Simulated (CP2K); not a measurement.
**BSiH3ClO (SMILES [SiH3]O[B]Cl): a chain of runs**

We compute a structure relaxation (AM1), then the harmonic vibrations of BSiH3ClO. 

Program for the calculation: CP2K 2026.2.

2 further runs of the same task are left out: 1 that didn't finish, 1 set aside as unsound or not needed.

## Step 1: The structure to begin with

BSiH3ClO: 7 atoms, total charge 0, spin state doublet. As SMILES, `[SiH3]O[B]Cl`. The shape is that of a PBE0-D4/def2-TZVP optimisation. This is one conformer, not always the lowest. The run starts from this shape.

Bond lengths: Si1–O2 1.667 Å, O2–B3 1.324 Å, B3–Cl4 1.747 Å, Si1–H5 1.480 Å, Si1–H6 1.482 Å, Si1–H7 1.480 Å. Angles: Si1–O2–B3 133.9°, O2–B3–Cl4 123.5°, O2–Si1–H5 107.1°, O2–Si1–H6 109.9°, O2–Si1–H7 107.2°, H5–Si1–H6 110.9°, H5–Si1–H7 110.6°, H6–Si1–H7 110.9°.

## Step 2: A structure relaxation at AM1 (run 1)

calc.inp

```
&GLOBAL
   PROJECT_NAME calc
   RUN_TYPE GEO_OPT
   PRINT_LEVEL LOW
&END GLOBAL

# ionic moves
&MOTION
   &GEO_OPT
      OPTIMIZER BFGS
      MAX_ITER 100
      MAX_FORCE 1.0E-04
      RMS_FORCE 6.7E-05
   &END GEO_OPT
   &PRINT
      &TRAJECTORY
         &EACH
            GEO_OPT 1
         &END EACH
      &END TRAJECTORY
      &FORCES ON
         &EACH
            GEO_OPT 1
         &END EACH
      &END FORCES
      &RESTART OFF
      &END RESTART
      &RESTART_HISTORY OFF
      &END RESTART_HISTORY
   &END PRINT
&END MOTION

&FORCE_EVAL
   METHOD Quickstep
   &DFT
      MULTIPLICITY 2
      UNRESTRICTED_KOHN_SHAM T
      &QS
         METHOD AM1
         EPS_DEFAULT 1.0E-10
         &SE
            &COULOMB
               CUTOFF [angstrom] 50
               RC_RANGE [angstrom] 0
            &END COULOMB
            &EXCHANGE
               CUTOFF [angstrom] 50
               RC_RANGE [angstrom] 0
            &END EXCHANGE
         &END SE
      &END QS
      # isolated system
      &POISSON
         PERIODIC NONE
         POISSON_SOLVER ANALYTIC
      &END POISSON
      # SCF settings
      &SCF
         SCF_GUESS ATOMIC
         EPS_SCF 1.0E-07
         MAX_SCF 100
         ADDED_MOS 4
         &DIAGONALIZATION
            ALGORITHM STANDARD
         &END DIAGONALIZATION
         &MIXING
            METHOD DIRECT_P_MIXING
            ALPHA 0.4
         &END MIXING
      &END SCF
      # extra output
      &PRINT
         &MOMENTS
            PERIODIC F
            REFERENCE COM
            MAX_MOMENT 1
         &END MOMENTS
         &MULLIKEN OFF
         &END MULLIKEN
         &HIRSHFELD OFF
         &END HIRSHFELD
      &END PRINT
   &END DFT
   # atoms, cell and kinds
   &SUBSYS
      # box in angstrom
      &CELL
         ABC 13.2 14.4 12.9
         PERIODIC NONE
      &END CELL
      &COORD
         SCALED T
         Si   0.45588258   0.58406250   0.51134109
         O    0.50269318   0.48518750   0.46417829
         B    0.59445833   0.45784722   0.43603876
         Cl   0.62088258   0.34710417   0.38778295
         H    0.40828409   0.56193750   0.61221705
         H    0.53835227   0.65289583   0.52424031
         H    0.37911742   0.61774306   0.43667442
      &END COORD
   &END SUBSYS
&END FORCE_EVAL
```

Launch:

```sh
$ OMP_NUM_THREADS=1 cp2k.psmp calc.inp > calc.out
```

The log of the run:

```text
CP2K| version string:                                       CP2K version 2026.2
[...]
 GLOBAL| Method name                                                        CP2K
[...]
 GLOBAL| Run type                                                        GEO_OPT
[...]
                             - Atoms:                                          7
[...]
                             - Spherical basis functions:                     19
[...]
 Number of electrons:                                                         12
[...]
     1 P_Mix/Diag. 0.40E+00    0.0     0.56409188       -28.4631322239 -2.85E+01
[...]
  *** SCF run converged in    23 steps ***
[...]
 ENERGY| Total FORCE_EVAL ( QS ) energy [hartree]            -32.698853814706240
[...]
 OPT| Step number                                                              0
[...]
 OPT| Total energy [hartree]                                      -32.6988538147
[...]
 OPT| Step number                                                             17
[...]
 OPT| Total energy [hartree]                                      -32.7123778580
[...]
 OPT| Step number                                                             18
[...]
 OPT| Total energy [hartree]                                      -32.7123780986
[...]
 ***                    GEOMETRY OPTIMIZATION COMPLETED                      ***
[...]
    16 DIIS/Diag.  0.70E-07    0.0     0.00000008       -32.7123780986 -1.99E-13
  *** SCF run converged in    16 steps ***
  Core-core repulsion energy [eV]:                           1124.40411072871007
  Core Hamiltonian energy [eV]:                             -1432.43921509251118
  Two-electron integral energy [eV]:                        -1164.22794587757448
  Electronic energy [eV]:                                   -2014.55318803129853
  Total energy [eV]:                                         -890.14907730258858
  Atomic reference energy [eV]:                               886.40889926744762
  Heat of formation [kcal/mol]:                               -86.25056131280078
[...]
 SE_DIPOLE| Moment [Debye]          1.46485893      -2.86118261      -1.26542130
 SE_DIPOLE| Derivative [a.u.]       0.00000000       0.00000000       0.00000000
 ENERGY| Total FORCE_EVAL ( QS ) energy [hartree]            -32.712378098628619
[...]
```

It took 1.9 s on 1 thread of Intel Xeon Platinum 8488C (Sapphire Rapids), shared host; peak memory 0.19 GiB.

The path in brief:

```csv
step,energy from the first frame kept (eV),largest force (eV/Å)
1,0.0000,2.4354
2,-0.0977,0.6462
3,-0.1102,0.3037
4,-0.1148,0.2235
5,-0.1168,0.1331
6,-0.1180,0.0543
7,-0.1186,0.0602
8,-0.1190,0.0834
9,-0.1196,0.1025
10,-0.1206,0.1372
11,-0.1233,0.1475
12,-0.1244,0.2539
13,-0.1277,0.1461
14,-0.1289,0.0947
15,-0.1291,0.0350
16,-0.1291,0.0073
17,-0.1291,0.0096
18,-0.1291,0.0055
19,-0.1291,0.0055
```

After the run. Bond lengths: Si1–O2 1.778 Å, O2–B3 1.284 Å, B3–Cl4 1.694 Å, Si1–H5 1.453 Å, Si1–H6 1.453 Å, Si1–H7 1.453 Å. Angles: Si1–O2–B3 126.9°, O2–B3–Cl4 139.9°, O2–Si1–H5 106.6°, O2–Si1–H6 111.2°, O2–Si1–H7 106.8°, H5–Si1–H6 110.6°, H5–Si1–H7 110.9°, H6–Si1–H7 110.6°.

## Step 3: The harmonic vibrations at AM1 (run 2)

job.inp

```
&GLOBAL
  PROJECT job
  RUN_TYPE VIBRATIONAL_ANALYSIS
  PRINT_LEVEL LOW
&END GLOBAL
&FORCE_EVAL
  METHOD Quickstep
  &DFT
    MULTIPLICITY 2
    UKS T
    &QS
      METHOD AM1
      EPS_DEFAULT 1.0E-10
      &SE
        &COULOMB
          CUTOFF [angstrom] 50
          RC_RANGE [angstrom] 0
        &END COULOMB
        &EXCHANGE
          CUTOFF [angstrom] 50
          RC_RANGE [angstrom] 0
        &END EXCHANGE
      &END SE
    &END QS
    &POISSON
      PERIODIC NONE
      POISSON_SOLVER ANALYTIC
    &END POISSON
    &SCF
      SCF_GUESS ATOMIC
      EPS_SCF 1.0E-08
      MAX_SCF 100
      ADDED_MOS 4
      &DIAGONALIZATION
        ALGORITHM STANDARD
      &END DIAGONALIZATION
      &MIXING
        METHOD DIRECT_P_MIXING
        ALPHA 0.4
      &END MIXING
    &END SCF
    &PRINT
      &MOMENTS
        PERIODIC F
        REFERENCE COM
        MAX_MOMENT 1
      &END MOMENTS
      &MULLIKEN OFF
      &END MULLIKEN
      &HIRSHFELD OFF
      &END HIRSHFELD
    &END PRINT
  &END DFT
  &SUBSYS
    &CELL
      ABC 13.4 14.2 12.9
      PERIODIC NONE
    &END CELL
    &COORD
      SCALED T
      Si   0.44550410   0.58631130   0.51196419
      O    0.48022261   0.47408102   0.46272132
      B    0.56789187   0.44781004   0.43484698
      Cl   0.62720381   0.35188680   0.38696543
      H    0.40080194   0.56999250   0.61303457
      H    0.53152157   0.64811320   0.52083829
      H    0.37279619   0.62523151   0.44017140
    &END COORD
  &END SUBSYS
&END FORCE_EVAL
&VIBRATIONAL_ANALYSIS
  DX 0.005
  INTENSITIES T
  NPROC_REP 1
  &PRINT
    &PROGRAM_RUN_INFO ON
    &END PROGRAM_RUN_INFO
  &END PRINT
&END VIBRATIONAL_ANALYSIS
```

Launch:

```sh
$ OMP_NUM_THREADS=1 cp2k.psmp -i job.inp -o job.out
```

The log of the run:

```text
CP2K| version string:                                       CP2K version 2026.2
[...]
 GLOBAL| Method name                                                        CP2K
[...]
 GLOBAL| Run type                                           VIBRATIONAL_ANALYSIS
[...]
                             - Atoms:                                          7
[...]
                             - Spherical basis functions:                     19
[...]
  Dipole moment [Debye]
    X=   -0.00552750 Y=    0.00391519 Z=    0.00977830     Total=     0.01189525
 VIB|
[...]
 VIB|Frequency (cm^-1) -3.3673172300E+01    9.2884702630E+01    9.3412931996E+01
 VIB|IR int (KM/Mole)   5.8263300828E-01    3.2527682134E+00    8.5339838781E-02
[...]
 VIB|Frequency (cm^-1)  8.2439054248E+02    8.2982254280E+02    1.6029301939E+03
 VIB|IR int (KM/Mole)   5.1115749994E+01    1.8991299975E+02    9.9253088959E+02
[...]
 VIB|Frequency (cm^-1)  2.2470154046E+03    2.2554910855E+03    2.2562766522E+03
 VIB|IR int (KM/Mole)   2.6737689752E+00    1.1019981901E+00    4.1191341265E-01
[...]
```

It took 4.2 s on 1 thread of Intel Xeon Platinum 8488C (Sapphire Rapids), shared host; peak memory 0.19 GiB.

## Step 4: What came out

```
                               quantity                 value
    run 1, AM1: total energy at the end          -32.71238 Eh
              run 1, AM1: dipole moment                3.45 D
          run 1, AM1: heat of formation        -86.3 kcal/mol
 run 2, AM1: lowest harmonic wavenumber  34i cm⁻¹ (imaginary)
run 2, AM1: highest harmonic wavenumber             2256 cm⁻¹
```

In words: The optimisation (run 1, AM1) took 18 steps. 1 mode is imaginary (lowest 34i cm⁻¹); so small a value may be numerical noise or a very soft motion.
